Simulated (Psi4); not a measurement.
# UTPSSh/def2-SVPD (core potential) run of InCl2O (SMILES [O][In]([Cl])[Cl])

Aim: the vertical electron affinity of InCl2O at UTPSSh/def2-SVPD (core potential), from 2 runs. 

The results are computed with Psi4 1.11.

1 further run of the same task is left out (set aside as unsound or not needed).

## (1) Starting point

InCl2O has 4 atoms, charge 0, and is taken as a doublet. As SMILES, `[O][In]([Cl])[Cl]`. The shape is that of a PBE0-D4/def2-TZVP optimisation.

Bond lengths: O1–In2 1.989 Å, In2–Cl3 2.293 Å, In2–Cl4 2.293 Å. Angles: O1–In2–Cl3 119.2°, O1–In2–Cl4 119.2°, Cl3–In2–Cl4 121.6°.

## (2) Energy and gradient at UTPSSh/def2-SVPD (core potential)

input.dat reads:

```
memory 2200 MB

molecule {
  0 2
  O      0.606300     1.014000     1.667600
  In     0.031700     0.016000     0.045400
  Cl     0.741600    -2.145000    -0.248200
  Cl    -1.324100     1.054700    -1.485200
  units angstrom
  symmetry c1
  no_reorient
  no_com
}

set {
  basis                def2-SVPD
  reference            uks
  puream               true
  e_convergence        1e-09
  d_convergence        1e-08
  scf_type             pk
  dft_radial_points    99
  dft_spherical_points 590
  maxiter              100
}

energy_value, wavefunction = gradient("tpssh", return_wfn=True)
oeprop(wavefunction, "DIPOLE", "MAYER_INDICES", "WIBERG_LOWDIN_INDICES")
```

Started as:

```console
$ psi4 input.dat output.dat -n 1
```

output.dat:

```text
[...]
    !!!  WARNING: ECP capability is in beta. Please check occupations closely.  !!!
[...]
  Running in c1 symmetry.
[...]
  Nuclear repulsion =  286.555074893542837
[...]
  Multiplicity = 2
[...]
  Nalpha       = 32
  Nbeta        = 31
[...]
    Number of basis functions: 109
[...]
   @UKS iter   1: -1184.60414204289100   -3.12765e-01   1.02166e-02 ADIIS/DIIS
[...]
   @UKS iter  21: -1185.41050734551459   -4.77485e-12   5.32731e-09 DIIS
[...]
   @S^2 Observed:                7.553363953E-01
[...]
    Orbital Energies [Eh]
    ---------------------
    Alpha Occupied:
       1A   -101.380102     2A   -101.380086     3A    -19.151222
       4A     -9.403458     5A     -9.403446     6A     -7.156988
       7A     -7.156974     8A     -7.150328     9A     -7.150319
      10A     -7.149709    11A     -7.149699    12A     -4.681284
      13A     -3.100979    14A     -3.095709    15A     -3.093161
      16A     -0.957785    17A     -0.844753    18A     -0.842829
      19A     -0.808395    20A     -0.806067    21A     -0.793375
      22A     -0.774972    23A     -0.768922    24A     -0.454008
      25A     -0.414762    26A     -0.373962    27A     -0.371071
      28A     -0.350109    29A     -0.331767    30A     -0.331245
      31A     -0.329409    32A     -0.327920
[...]
  @UKS Final Energy: -1185.41050734551459
   => Energetics <=
    Nuclear Repulsion Energy =            286.5550748935428373
    One-Electron Energy =               -2279.2552459685398389
    Two-Electron Energy =                 881.1241734756659980
    DFT Exchange-Correlation Energy =     -73.8345097461835138
    Empirical Dispersion Energy =           0.0000000000000000
    VV10 Nonlocal Energy =                  0.0000000000000000
    Total Energy =                      -1185.4105073455145885
[...]
  -Total Gradient:
     Atom            X                  Y                   Z
    ------   -----------------  -----------------  -----------------
       1       -0.004166371114    -0.007238262714    -0.011765643466
       2       -0.000151613578    -0.000237843424    -0.000407886180
       3       -0.004631332548     0.014227413124     0.002001207025
       4        0.008934078304    -0.006777661039     0.010129501588
[...]
 Multipole Moments:
 ------------------------------------------------------------------------------------
     Multipole            Electronic (a.u.)      Nuclear  (a.u.)        Total (a.u.)
 ------------------------------------------------------------------------------------
 L = 1.  Multiply by 2.5417464519 to convert [e a0] to [Debye]
 Dipole X            :          8.2634980           -8.2890947           -0.0255967
 Dipole Y            :         19.0177959          -19.0618564           -0.0440605
 Dipole Z            :         28.6021729          -28.6739483           -0.0717754
 Magnitude           :                                                    0.0880240
[...]
```

Wall time 1.8 min (1 thread of Intel Xeon Platinum 8259CL at 2.50GHz (Skylake/Cascade Lake), shared host); peak memory 0.94 GiB.

## (3) The singlet anion: a single-point energy at TPSSh/def2-SVPD (core potential)

cl2ino_ase.py reads:

```python
import numpy as np
from ase.calculators.psi4 import Psi4
from ase import Atoms

atoms = Atoms(['O', 'In', 'Cl', 'Cl'], positions=[
    [0.606300, 1.014000, 1.667600],
    [0.031700, 0.016000, 0.045400],
    [0.741600, -2.145000, -0.248200],
    [-1.324100, 1.054700, -1.485200],
])
calc = Psi4(atoms=atoms, method='tpssh', basis='def2-SVPD', memory='2200MB', num_threads=1, charge=-1, multiplicity=1, label='calc')
calc.psi4.set_options({'puream': True, 'e_convergence': 1e-09, 'd_convergence': 1e-08, 'scf_type': 'pk', 'dft_radial_points': 99, 'dft_spherical_points': 590})
atoms.calc = calc

print(f'energy: {atoms.get_potential_energy():.6f} eV')
```

Started as:

```console
$ python cl2ino_ase.py
```

calc.dat:

```text
[...]
    !!!  WARNING: ECP capability is in beta. Please check occupations closely.  !!!
[...]
  Running in c1 symmetry.
[...]
  Nuclear repulsion =  286.555074893542837
[...]
  Multiplicity = 1
[...]
  Nalpha       = 32
  Nbeta        = 32
[...]
    Number of basis functions: 109
[...]
   @RKS iter   1: -1184.86899061401823   -5.68641e-01   1.02667e-02 DIIS/ADIIS
[...]
   @RKS iter  14: -1185.52495166546578   -1.13687e-12   2.48087e-09 DIIS
[...]
    Orbital Energies [Eh]
    ---------------------
    Doubly Occupied:
       1A   -101.199059     2A   -101.199042     3A    -18.826404
       4A     -9.223389     5A     -9.223376     6A     -6.975636
       7A     -6.975620     8A     -6.970832     9A     -6.970821
      10A     -6.970225    11A     -6.970214    12A     -4.454329
      13A     -2.873717    14A     -2.869390    15A     -2.864422
      16A     -0.651394    17A     -0.648144    18A     -0.637339
      19A     -0.583052    20A     -0.577966    21A     -0.570383
      22A     -0.560199    23A     -0.540389    24A     -0.259709
      25A     -0.200218    26A     -0.172993    27A     -0.167968
      28A     -0.161613    29A     -0.157327    30A     -0.084512
      31A     -0.037663    32A     -0.028982
[...]
  @RKS Final Energy: -1185.52495166546578
   => Energetics <=
    Nuclear Repulsion Energy =            286.5550748935428373
    One-Electron Energy =               -2292.5366894958515331
    Two-Electron Energy =                 894.5085709579284412
    DFT Exchange-Correlation Energy =     -74.0519080210856799
    Empirical Dispersion Energy =           0.0000000000000000
    VV10 Nonlocal Energy =                  0.0000000000000000
    Total Energy =                      -1185.5249516654657782
[...]
 Multipole Moments:
 ------------------------------------------------------------------------------------
     Multipole            Electronic (a.u.)      Nuclear  (a.u.)        Total (a.u.)
 ------------------------------------------------------------------------------------
 L = 1.  Multiply by 2.5417464519 to convert [e a0] to [Debye]
 Dipole X            :          3.6076820           -4.1223022           -0.5146202
 Dipole Y            :          6.2716510           -7.1651270           -0.8934759
 Dipole Z            :         10.1935662          -11.6460658           -1.4524996
 Magnitude           :                                                    1.7812603
[...]
```

On the terminal:

```text
energy: -32259.777101 eV
```

Run time: 46 s. Hardware: 1 thread of Intel Xeon Platinum 8259CL at 2.50GHz (Skylake/Cascade Lake), shared host; peak memory 0.95 GiB.

## (4) Outcome

Level: UTPSSh/def2-SVPD (core potential).

```
                                                            quantity           value
                                        doublet InCl2O: total energy  -1185.41051 Eh
                                       doublet InCl2O: dipole moment          0.22 D
                  doublet InCl2O: HOMO energy (highest over α and β)        -8.47 eV
                   doublet InCl2O: LUMO energy (lowest over α and β)        -5.53 eV
                                                doublet InCl2O: ⟨S²⟩           0.755
                            doublet InCl2O: largest force on an atom      0.777 eV/Å
                                         singlet anion: total energy  -1185.52495 Eh
                                          singlet anion: HOMO energy        -0.79 eV
                                          singlet anion: LUMO energy         1.93 eV
singlet anion: HOMO–LUMO gap (to an unbound level, set by the basis)         2.72 eV
                   vertical electron affinity (to the singlet anion)        3.114 eV
```

At fixed nuclei the extra electron is bound by 3.11 eV (300 kJ/mol). The largest force (doublet InCl2O) is 0.78 eV/Å: the shape isn't a stationary point for this species at this level.
